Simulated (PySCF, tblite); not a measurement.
# C₃HLi: diradical character, part 4 of 4

tblite 0.8.0 and PySCF 2.14.0. Atoms count from 0. Earlier steps stand in the parts before.

## Step 20: Diradical character: LC-wPBE/def2-TZVP, X2C, other SCF options, geometry of multiplicity 1

What the job is given:

```
{"job": {"kind": "bs", "xc": "LC-wPBE", "basis": "def2-TZVP", "rks": true, "grid": 1, "x2c": true, "scf": {"level_shift": 0.1, "damp": 0.3, "max_cycle": 94}}, "charge": 0, "high_spin_multiplicity": 3}
C      1.110509     0.044501    -0.230351
C     -0.170103    -0.005496     0.058518
C     -1.405345    -0.053943     0.335812
Li     2.932375     0.114467    -0.644630
H     -2.450094    -0.093826     0.575082
```

With the program's defaults for keys left out, this is: LC-wPBE/def2-TZVP high-spin, broken-symmetry and restricted single points, scalar X2C, gas phase.

What it wrote:

```text
high-spin state, multiplicity 3
damping 0.30 in the first 6 cycles
final grid: 23096 points
cycle   1  E = -122.1926774374  dE =  2.655e-01  |g| = 2.380e-01  |ddm| = 1.721e+00
cycle   2  E = -122.2287052597  dE = -3.603e-02  |g| = 1.248e-01  |ddm| = 3.595e-01
cycle   3  E = -122.2396194148  dE = -1.091e-02  |g| = 6.197e-02  |ddm| = 2.360e-01
cycle   4  E = -122.2434838322  dE = -3.864e-03  |g| = 3.779e-02  |ddm| = 1.488e-01
cycle   5  E = -122.2452432627  dE = -1.759e-03  |g| = 2.628e-02  |ddm| = 9.414e-02
cycle   6  E = -122.2465396518  dE = -1.296e-03  |g| = 1.651e-02  |ddm| = 9.447e-02
cycle   7  E = -122.2470544161  dE = -5.148e-04  |g| = 1.077e-02  |ddm| = 4.732e-02
cycle   8  E = -122.2473476938  dE = -2.933e-04  |g| = 7.266e-03  |ddm| = 4.416e-02
cycle   9  E = -122.2474302640  dE = -8.257e-05  |g| = 1.204e-03  |ddm| = 2.258e-02
cycle  10  E = -122.2474348908  dE = -4.627e-06  |g| = 4.554e-04  |ddm| = 4.572e-03
cycle  11  E = -122.2474353825  dE = -4.917e-07  |g| = 2.669e-04  |ddm| = 1.313e-03
cycle  12  E = -122.2474355868  dE = -2.043e-07  |g| = 1.269e-04  |ddm| = 9.498e-04
cycle  13  E = -122.2474356608  dE = -7.399e-08  |g| = 6.824e-05  |ddm| = 5.507e-04
cycle  14  E = -122.2474356880  dE = -2.717e-08  |g| = 2.519e-05  |ddm| = 3.301e-04
cycle  15  E = -122.2474356916  dE = -3.601e-09  |g| = 8.900e-06  |ddm| = 1.144e-04
level shift removed, Fock matrix diagonalised once more
converged SCF energy = -122.2474356916

broken-symmetry state, M_S = 0, start: spins of the second site flipped
damping 0.30 in the first 6 cycles
final grid: 23096 points
cycle   1  E = -122.2291972966  dE = -8.113e-03  |g| = 3.825e-02  |ddm| = 7.532e-02
cycle   2  E = -122.2309327898  dE = -1.735e-03  |g| = 2.657e-02  |ddm| = 2.806e-02
cycle   3  E = -122.2318264249  dE = -8.936e-04  |g| = 1.914e-02  |ddm| = 1.983e-02
cycle   4  E = -122.2323067747  dE = -4.803e-04  |g| = 1.402e-02  |ddm| = 1.453e-02
cycle   5  E = -122.2325701779  dE = -2.634e-04  |g| = 1.037e-02  |ddm| = 1.073e-02
cycle   6  E = -122.2327739250  dE = -2.037e-04  |g| = 6.412e-03  |ddm| = 1.207e-02
cycle   7  E = -122.2328518591  dE = -7.793e-05  |g| = 3.993e-03  |ddm| = 7.365e-03
cycle   8  E = -122.2329010291  dE = -4.917e-05  |g| = 6.671e-04  |ddm| = 1.012e-02
cycle   9  E = -122.2329023917  dE = -1.363e-06  |g| = 3.230e-04  |ddm| = 1.467e-03
cycle  10  E = -122.2329028889  dE = -4.972e-07  |g| = 1.603e-04  |ddm| = 9.998e-04
cycle  11  E = -122.2329029857  dE = -9.687e-08  |g| = 8.890e-05  |ddm| = 4.308e-04
cycle  12  E = -122.2329030255  dE = -3.976e-08  |g| = 2.551e-05  |ddm| = 4.366e-04
cycle  13  E = -122.2329030133  dE =  1.225e-08  |g| = 9.227e-06  |ddm| = 1.063e-04
cycle  14  E = -122.2329030137  dE = -4.181e-10  |g| = 3.183e-06  |ddm| = 4.587e-05
level shift removed, Fock matrix diagonalised once more
converged SCF energy = -122.2329030137

<S^2> high spin = 2.1148, broken symmetry = 1.0637
E(HS) - E(BS) = -3189.55 cm-1
J_noodleman = 3189.55 cm-1
J_unprojected = 1594.78 cm-1
J_yamaguchi = 3034.33 cm-1

restricted closed-shell singlet
damping 0.30 in the first 6 cycles
final grid: 23096 points
cycle   1  E = -122.1988279590  dE = -4.346e-03  |g| = 3.015e-02  |ddm| = 1.087e-01
cycle   2  E = -122.1994236807  dE = -5.957e-04  |g| = 1.823e-02  |ddm| = 3.899e-02
cycle   3  E = -122.1996740872  dE = -2.504e-04  |g| = 1.202e-02  |ddm| = 2.728e-02
cycle   4  E = -122.1997870648  dE = -1.130e-04  |g| = 8.072e-03  |ddm| = 1.948e-02
cycle   5  E = -122.1998392973  dE = -5.223e-05  |g| = 5.480e-03  |ddm| = 1.401e-02
cycle   6  E = -122.1998730673  dE = -3.377e-05  |g| = 2.859e-03  |ddm| = 1.512e-02
cycle   7  E = -122.1998824935  dE = -9.426e-06  |g| = 1.507e-03  |ddm| = 8.801e-03
cycle   8  E = -122.1998860996  dE = -3.606e-06  |g| = 3.812e-04  |ddm| = 9.295e-03
cycle   9  E = -122.1998862722  dE = -1.726e-07  |g| = 1.201e-04  |ddm| = 1.491e-03
cycle  10  E = -122.1998863002  dE = -2.791e-08  |g| = 4.915e-05  |ddm| = 8.835e-04
cycle  11  E = -122.1998863044  dE = -4.276e-09  |g| = 1.817e-05  |ddm| = 2.856e-04
level shift removed, Fock matrix diagonalised once more
converged SCF energy = -122.1998863044
```

Wall time 20 s (1 thread of Arm Neoverse N1, shared host); peak memory 0.4 GiB.

From this job:

| quantity | value |
| --- | --- |
| J (Yamaguchi) | 3034 cm⁻¹ |
| low less high spin, projected | 18.3 kcal/mol |
| closed shell less high spin (no spin gap: the broken-symmetry state lies far lower) | 29.8 kcal/mol |

## Step 21: Diradical character: LC-wPBE/def2-TZVP in dimethylsulfoxide, geometry of multiplicity 1

What the job is given:

```
{"job": {"kind": "bs", "xc": "LC-wPBE", "basis": "def2-TZVP", "rks": true, "grid": 1, "solvent": "dimethylsulfoxide"}, "charge": 0, "high_spin_multiplicity": 3}
C      1.110509     0.044501    -0.230351
C     -0.170103    -0.005496     0.058518
C     -1.405345    -0.053943     0.335812
Li     2.932375     0.114467    -0.644630
H     -2.450094    -0.093826     0.575082
```

Level: LC-wPBE/def2-TZVP high-spin, broken-symmetry and restricted single points, IEF-PCM dimethylsulfoxide.

What it wrote:

```text
high-spin state, multiplicity 3
final grid: 23096 points
cycle   1  E = -122.1834266034  dE =  2.315e-01  |g| = 2.190e-01  |ddm| = 1.744e+00
cycle   2  E = -122.2098287421  dE = -2.640e-02  |g| = 1.680e-01  |ddm| = 5.967e-01
cycle   3  E = -122.2256412005  dE = -1.581e-02  |g| = 5.196e-02  |ddm| = 2.097e-01
cycle   4  E = -122.2289933947  dE = -3.352e-03  |g| = 2.328e-02  |ddm| = 1.208e-01
cycle   5  E = -122.2300441499  dE = -1.051e-03  |g| = 9.482e-03  |ddm| = 7.426e-02
cycle   6  E = -122.2302933966  dE = -2.492e-04  |g| = 2.215e-03  |ddm| = 3.836e-02
cycle   7  E = -122.2303057855  dE = -1.239e-05  |g| = 7.570e-04  |ddm| = 7.654e-03
cycle   8  E = -122.2303070575  dE = -1.272e-06  |g| = 5.039e-04  |ddm| = 2.680e-03
cycle   9  E = -122.2303075495  dE = -4.920e-07  |g| = 2.392e-04  |ddm| = 1.500e-03
cycle  10  E = -122.2303078037  dE = -2.543e-07  |g| = 1.117e-04  |ddm| = 1.057e-03
cycle  11  E = -122.2303078800  dE = -7.623e-08  |g| = 2.768e-05  |ddm| = 6.931e-04
cycle  12  E = -122.2303078829  dE = -2.944e-09  |g| = 9.809e-06  |ddm| = 1.520e-04
converged SCF energy = -122.2303078829

broken-symmetry state, M_S = 0, start: spins of the second site flipped
final grid: 23096 points
cycle   1  E = -122.2128435761  dE = -8.762e-03  |g| = 3.510e-02  |ddm| = 8.473e-02
cycle   2  E = -122.2149068921  dE = -2.063e-03  |g| = 1.842e-02  |ddm| = 4.144e-02
cycle   3  E = -122.2156533035  dE = -7.464e-04  |g| = 1.060e-02  |ddm| = 3.816e-02
cycle   4  E = -122.2157630352  dE = -1.097e-04  |g| = 2.996e-03  |ddm| = 1.262e-02
cycle   5  E = -122.2157745580  dE = -1.152e-05  |g| = 9.130e-04  |ddm| = 4.579e-03
cycle   6  E = -122.2157760260  dE = -1.468e-06  |g| = 3.586e-04  |ddm| = 1.713e-03
cycle   7  E = -122.2157765367  dE = -5.107e-07  |g| = 1.987e-04  |ddm| = 1.143e-03
cycle   8  E = -122.2157766663  dE = -1.296e-07  |g| = 8.920e-05  |ddm| = 5.101e-04
cycle   9  E = -122.2157766986  dE = -3.225e-08  |g| = 1.440e-05  |ddm| = 4.010e-04
cycle  10  E = -122.2157766992  dE = -5.971e-10  |g| = 4.781e-06  |ddm| = 7.825e-05
converged SCF energy = -122.2157766992

<S^2> high spin = 2.1090, broken symmetry = 1.0612
E(HS) - E(BS) = -3189.23 cm-1
J_noodleman = 3189.23 cm-1
J_unprojected = 1594.61 cm-1
J_yamaguchi = 3043.76 cm-1

restricted closed-shell singlet
final grid: 23096 points
cycle   1  E = -122.1835347765  dE = -4.539e-03  |g| = 2.753e-02  |ddm| = 1.279e-01
cycle   2  E = -122.1841143439  dE = -5.796e-04  |g| = 1.337e-02  |ddm| = 5.291e-02
cycle   3  E = -122.1842126677  dE = -9.832e-05  |g| = 9.139e-03  |ddm| = 3.247e-02
cycle   4  E = -122.1842535809  dE = -4.091e-05  |g| = 2.675e-03  |ddm| = 1.601e-02
cycle   5  E = -122.1842562708  dE = -2.690e-06  |g| = 3.610e-04  |ddm| = 4.723e-03
cycle   6  E = -122.1842563795  dE = -1.087e-07  |g| = 1.909e-04  |ddm| = 1.656e-03
cycle   7  E = -122.1842564022  dE = -2.270e-08  |g| = 9.519e-05  |ddm| = 3.118e-04
cycle   8  E = -122.1842564153  dE = -1.316e-08  |g| = 2.656e-05  |ddm| = 3.549e-04
cycle   9  E = -122.1842564170  dE = -1.610e-09  |g| = 7.699e-06  |ddm| = 1.111e-04
converged SCF energy = -122.1842564170
```

Run time: 9 s. Hardware: 1 thread of Arm Neoverse N1, shared host; peak memory 0.4 GiB.

From this job:

| quantity | value |
| --- | --- |
| J (Yamaguchi) | 3044 cm⁻¹ |
| low less high spin, projected | 18.4 kcal/mol |
| closed shell less high spin (no spin gap: the broken-symmetry state lies far lower) | 28.9 kcal/mol |

## Step 22: Diradical character (C₃HLi (quintet)): CASSCF and SC-NEVPT2/def2-TZVP (4,4), other SCF options, geometry of multiplicity 1

What the job is given:

```
{"job": {"kind": "cas", "basis": "def2-TZVP", "active": "magnetic", "scf": {"max_cycle": 71}, "max_cycle": 30}, "charge": 0, "high_spin_multiplicity": 5}
C      1.110509     0.044501    -0.230351
C     -0.170103    -0.005496     0.058518
C     -1.405345    -0.053943     0.335812
Li     2.932375     0.114467    -0.644630
H     -2.450094    -0.093826     0.575082
```

Level: CASSCF and SC-NEVPT2/def2-TZVP spin states, gas phase.

What it wrote:

```text
start orbitals: natural orbitals of the high-spin HF determinant (converged)
active space: 4 electrons in 4 orbitals, 9 closed; orbitals optimised for multiplicities 5 3 1
macro   0  E = -121.4105704175  dE =  0.000e+00  |g| = 3.524e-01
macro   1  E = -121.4369156957  dE = -2.635e-02  |g| = 2.065e-01
macro   2  E = -121.4343997995  step rejected
macro   3  E = -121.4413222575  dE = -4.407e-03  |g| = 1.441e-01
macro   4  E = -121.4441414784  dE = -2.819e-03  |g| = 4.210e-02
macro   5  E = -121.4447053743  dE = -5.639e-04  |g| = 2.248e-02
macro   6  E = -121.4450127929  dE = -3.074e-04  |g| = 1.882e-02
macro   7  E = -121.4452095651  dE = -1.968e-04  |g| = 1.602e-02
macro   8  E = -121.4453240951  dE = -1.145e-04  |g| = 1.030e-02
macro   9  E = -121.4453571844  dE = -3.309e-05  |g| = 4.398e-03
macro  10  E = -121.4453631256  dE = -5.941e-06  |g| = 1.374e-03
macro  11  E = -121.4453639943  dE = -8.687e-07  |g| = 6.592e-04
macro  12  E = -121.4453643512  dE = -3.569e-07  |g| = 5.165e-04
macro  13  E = -121.4453644920  dE = -1.408e-07  |g| = 3.529e-04
macro  14  E = -121.4453645401  dE = -4.813e-08  |g| = 1.541e-04
CASSCF converged, mean energy = -121.4453645401
2S+1 = 5  root 0  E(CAS) = -121.33534598  E(NEVPT2) = -121.76140790  occupations 1.000 1.000 1.000 1.000
2S+1 = 3  root 0  E(CAS) = -121.50501672  E(NEVPT2) = -122.00763054  occupations 2.000 1.000 1.000 0.000
2S+1 = 1  root 0  E(CAS) = -121.49573092  E(NEVPT2) = -121.96222244  occupations 1.920 1.908 0.172 0.000
D(spin-spin) = -0.0063 cm-1, E/D = 0.142
```

It took 3.2 s on 1 thread of Arm Neoverse N1, shared host; peak memory 0.4 GiB.

Diagnosis: the input is at fault (high-spin multiplicity too high), so its values are no properties of the molecule.

## Step 23: The levels compared

J for H = −2J S1·S2; the gap is low spin less high spin (projected; unprojected where the broken-symmetry state collapsed; or NEVPT2):

| step | level | geometry | J (cm⁻¹) | gap (kcal/mol) | time |
| --- | --- | --- | --- | --- | --- |
| 5 | CASSCF and SC-NEVPT2/def2-TZVP (2,2) | geometry of multiplicity 3 | 2882 | 16.5 | 3.9 s |
| 6 | CASSCF and SC-NEVPT2/def2-TZVP (6,6) | geometry of multiplicity 3 | 3012 | 17.2 | 3.3 s |
| 7 | CASSCF and SC-NEVPT2/def2-TZVP (4,4) | geometry of multiplicity 3 | 2841 | 16.2 | 2.7 s |
| 8 | HF/def2-TZVP | geometry of multiplicity 3 | 5533 | 36.9 | 2.1 s |
| 9 | BP86/def2-TZVP | geometry of multiplicity 3 | 2029 | 11.8 | 22 s |
| 10 | LC-wPBE/def2-TZVP | geometry of multiplicity 3 | 3046 | 18.4 | 14 s |
| 11 | LC-wPBE/def2-TZVP, X2C, other SCF options | geometry of multiplicity 3 | 3045 | 18.4 | 20 s |
| 12 | LC-wPBE/def2-TZVP in dimethylsulfoxide | geometry of multiplicity 3 | 3053 | 18.4 | 9.2 s |
| 14 | CASSCF and SC-NEVPT2/def2-TZVP (2,2) | geometry of multiplicity 1 | 2892 | 16.5 | 3.9 s |
| 15 | CASSCF and SC-NEVPT2/def2-TZVP (6,6) | geometry of multiplicity 1 | 3009 | 17.2 | 3.4 s |
| 16 | CASSCF and SC-NEVPT2/def2-TZVP (4,4) | geometry of multiplicity 1 | 2846 | 16.3 | 2.7 s |
| 17 | HF/def2-TZVP | geometry of multiplicity 1 | 5503 | 36.6 | 2.1 s |
| 18 | BP86/def2-TZVP | geometry of multiplicity 1 | 2026 | 11.7 | 22 s |
| 19 | LC-wPBE/def2-TZVP | geometry of multiplicity 1 | 3036 | 18.4 | 14 s |
| 20 | LC-wPBE/def2-TZVP, X2C, other SCF options | geometry of multiplicity 1 | 3034 | 18.3 | 20 s |
| 21 | LC-wPBE/def2-TZVP in dimethylsulfoxide | geometry of multiplicity 1 | 3044 | 18.4 | 9 s |

CASSCF times leave out a start SCF that an earlier step had already made.

## Step 24: Results

This closing draws on all 4 parts.

| quantity | value |
| --- | --- |
| J (CASSCF) (step 5, CASSCF and SC-NEVPT2/def2-TZVP (2,2), geometry of multiplicity 3) | 3040 cm⁻¹ |
| J (NEVPT2) (step 5, CASSCF and SC-NEVPT2/def2-TZVP (2,2), geometry of multiplicity 3) | 2882 cm⁻¹ |
| low less high spin (NEVPT2) (step 5, CASSCF and SC-NEVPT2/def2-TZVP (2,2), geometry of multiplicity 3) | 16.5 kcal/mol |
| diradical index y0 (step 5, CASSCF and SC-NEVPT2/def2-TZVP (2,2), geometry of multiplicity 3) | 1.00 |
| J (geometry of multiplicity 3) | 2029 (BP86/def2-TZVP) to 5533 cm⁻¹ (HF/def2-TZVP) |
| J (geometry of multiplicity 1) | 2026 (BP86/def2-TZVP) to 5503 cm⁻¹ (HF/def2-TZVP) |
| relaxed multiplicity 1 less 3 (PBE0-D3(BJ)/def2-SVP, unprojected, ⟨S²⟩ 1.03 and 2.07) | 8.6 kcal/mol |
| runs | 0 failed, 2 ended on unsound input |

What this shows: In steps 8, 17 the high-spin state is spin-contaminated, so J is rough. The spin gap (geometry of multiplicity 3) runs from 11.8 to 36.9 kcal/mol over the levels; with a spread this wide they need not describe the same pair of states. The levels (geometry of multiplicity 3) with a meaningful J put the high-spin state lower (ferromagnetic coupling), from 2029 to 5533 cm⁻¹. The spin gap (geometry of multiplicity 1) runs from 11.7 to 36.6 kcal/mol over the levels; with a spread this wide they need not describe the same pair of states. The levels (geometry of multiplicity 1) with a meaningful J put the high-spin state lower (ferromagnetic coupling), from 2026 to 5503 cm⁻¹.
